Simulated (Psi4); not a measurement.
**CHClGaNO (SMILES O=C=[N][GaH][Cl]) at HF/def2-TZVP (density fitting, sweep point 8)**

What is the vertical ionisation energy of CHClGaNO at HF/def2-TZVP (density fitting, sweep point 8)? 

Program for the calculation: Psi4 1.11.

### 1 The molecule

CHClGaNO has 6 atoms, charge 0, and is taken as a singlet. As SMILES, `O=C=[N][GaH][Cl]`. The coordinates come from a PBE0-D4/def2-TZVP relaxation. This is one conformer, not always the lowest.

Bond lengths: O1–C2 1.163 Å, C2–N3 1.203 Å, N3–Ga4 1.824 Å, Ga4–Cl5 2.132 Å, Ga4–H6 1.540 Å. Angles: O1–C2–N3 176.4°, C2–N3–Ga4 142.4°, N3–Ga4–Cl5 115.2°, N3–Ga4–H6 121.8°, Cl5–Ga4–H6 123.0°.

### 2 A single-point energy at HF/def2-TZVP (density fitting, sweep point 8)

Contents of chclgano.in:

```
memory 1600 mb

molecule system {
  O     -0.700200    -2.626600    -0.696700
  C     -0.691800    -1.486000    -0.467600
  N     -0.756800    -0.304700    -0.247900
  Ga     0.248500     1.124400     0.275700
  Cl     2.297400     0.694600     0.677800
  H     -0.354900     2.534400     0.412700
  symmetry c1
}

set {
  basis def2-TZVP
  reference rhf
  puream true
  scf_type df
}

energy("scf")
```

On the command line:

```
psi4 -i chclgano.in -o chclgano.out -n 1
```

chclgano.out:

```text
[...]
  Running in c1 symmetry.
[...]
  Nuclear repulsion =  378.168382856798132
[...]
  Multiplicity = 1
[...]
  Nalpha       = 35
  Nbeta        = 35
[...]
    Number of basis functions: 184
[...]
   @DF-RHF iter   1: -2549.07314030491852   -3.10974e+00   1.61566e-02 ADIIS/DIIS
[...]
   @DF-RHF iter   9: -2550.69987767399289   -1.85093e-07   9.42856e-07 DIIS
[...]
    Orbital Energies [Eh]
    ---------------------
    Doubly Occupied:
       1A   -378.874832     2A   -104.829412     3A    -48.225058
       4A    -42.555116     5A    -42.551669     6A    -42.550822
       7A    -20.608485     8A    -15.579895     9A    -11.400482
      10A    -10.558549    11A     -8.025155    12A     -8.024257
      13A     -8.024151    14A     -6.455692    15A     -4.552691
      16A     -4.547416    17A     -4.545781    18A     -1.466658
      19A     -1.280759    20A     -1.267045    21A     -1.263342
      22A     -1.259714    23A     -1.258267    24A     -1.225741
      25A     -1.079981    26A     -0.761090    27A     -0.711734
      28A     -0.648372    29A     -0.647520    30A     -0.571780
      31A     -0.511063    32A     -0.480118    33A     -0.466676
      34A     -0.450277    35A     -0.447638
[...]
  @DF-RHF Final Energy: -2550.69987767399289
   => Energetics <=
    Nuclear Repulsion Energy =            378.1683828567981323
    One-Electron Energy =               -4302.3220290708422908
    Two-Electron Energy =                1373.4537685400516693
    Total Energy =                      -2550.6998776739928871
[...]
 Multipole Moments:
 ------------------------------------------------------------------------------------
     Multipole            Electronic (a.u.)      Nuclear  (a.u.)        Total (a.u.)
 ------------------------------------------------------------------------------------
 L = 1.  Multiply by 2.5417464519 to convert [e a0] to [Debye]
 Dipole X            :          0.8141259           -1.0890855           -0.2749596
 Dipole Y            :          4.9040298           -3.8438148            1.0602150
 Dipole Z            :          1.1697617           -1.0242108            0.1455510
 Magnitude           :                                                    1.1049180
[...]
```

Wall time 4.5 s (1 thread of Intel Xeon at 2.60GHz (Ice Lake), shared host); peak memory 0.4 GiB.

### 3 The doublet cation, same level

Contents of calc.in:

```
memory 1600 mb

molecule geom {
  1 2
  O     -0.700200    -2.626600    -0.696700
  C     -0.691800    -1.486000    -0.467600
  N     -0.756800    -0.304700    -0.247900
  Ga     0.248500     1.124400     0.275700
  Cl     2.297400     0.694600     0.677800
  H     -0.354900     2.534400     0.412700
  symmetry c1
}

set {
  reference uhf
  puream true
  scf_type df
  maxiter 100
}

e_tot, wfn = energy('hf/def2-TZVP', return_wfn=True)
```

On the command line:

```
psi4 -n 1 calc.in calc.out
```

calc.out:

```text
[...]
  Running in c1 symmetry.
[...]
  Nuclear repulsion =  378.168382856798132
[...]
  Multiplicity = 2
[...]
  Nalpha       = 35
  Nbeta        = 34
[...]
    Number of basis functions: 184
[...]
   @DF-UHF iter   1: -2548.59374998327121   -2.63035e+00   1.62630e-02 ADIIS/DIIS
[...]
   @DF-UHF iter  14: -2550.30024078931774   -2.94311e-07   8.81063e-07 DIIS
[...]
   @S^2 Observed:                7.615549624E-01
[...]
    Orbital Energies [Eh]
    ---------------------
    Alpha Occupied:
       1A   -379.091313     2A   -105.217228     3A    -48.442227
       4A    -42.771712     5A    -42.769395     6A    -42.767460
       7A    -20.765096     8A    -15.754125     9A    -11.561599
      10A    -10.942769    11A     -8.428294    12A     -8.404548
      13A     -8.403611    14A     -6.672365    15A     -4.767828
      16A     -4.765729    17A     -4.760954    18A     -1.617779
      19A     -1.510614    20A     -1.486400    21A     -1.480327
      22A     -1.474072    23A     -1.473917    24A     -1.447900
      25A     -1.403463    26A     -0.943727    27A     -0.898498
      28A     -0.883184    29A     -0.848397    30A     -0.821271
      31A     -0.801150    32A     -0.800746    33A     -0.707987
      34A     -0.622357    35A     -0.615286
[...]
  @DF-UHF Final Energy: -2550.30024078931774
   => Energetics <=
    Nuclear Repulsion Energy =            378.1683828567981323
    One-Electron Energy =               -4285.8688652207647465
    Two-Electron Energy =                1357.4002415746492716
    Total Energy =                      -2550.3002407893172858
  UHF NO Occupations:
  HONO-2 :   33  A 1.9994333
  HONO-1 :   34  A 1.9954836
  HONO-0 :   35  A 1.0000000
  LUNO+0 :   36  A 0.0045164
  LUNO+1 :   37  A 0.0005667
[...]
 Multipole Moments:
 ------------------------------------------------------------------------------------
     Multipole            Electronic (a.u.)      Nuclear  (a.u.)        Total (a.u.)
 ------------------------------------------------------------------------------------
 L = 1.  Multiply by 2.5417464519 to convert [e a0] to [Debye]
 Dipole X            :          2.9768989           -1.0890855            1.8878134
 Dipole Y            :          5.4724465           -3.8438148            1.6286317
 Dipole Z            :          1.7976227           -1.0242108            0.7734120
 Magnitude           :                                                    2.6104495
[...]
```

Wall time 6.3 s (1 thread of Intel Xeon at 2.60GHz (Ice Lake), shared host); peak memory 0.4 GiB.

### 4 Results

At HF/def2-TZVP (density fitting, sweep point 8):

```
                                          quantity           value
                    singlet CHClGaNO: total energy  -2550.69988 Eh
                   singlet CHClGaNO: dipole moment          2.81 D
                     singlet CHClGaNO: HOMO energy       -12.18 eV
                     singlet CHClGaNO: LUMO energy         1.04 eV
                   singlet CHClGaNO: HOMO–LUMO gap        13.22 eV
                      doublet cation: total energy  -2550.30024 Eh
doublet cation: HOMO energy (highest over α and β)       -16.70 eV
 doublet cation: LUMO energy (lowest over α and β)        -9.27 eV
                              doublet cation: ⟨S²⟩           0.762
vertical ionisation energy (to the doublet cation)       10.875 eV
```

What this shows: Removing an electron at fixed nuclei costs 10.87 eV (1049 kJ/mol). −ε(HOMO) before ionisation, 12.18 eV, is 1.31 eV above this ionisation energy.
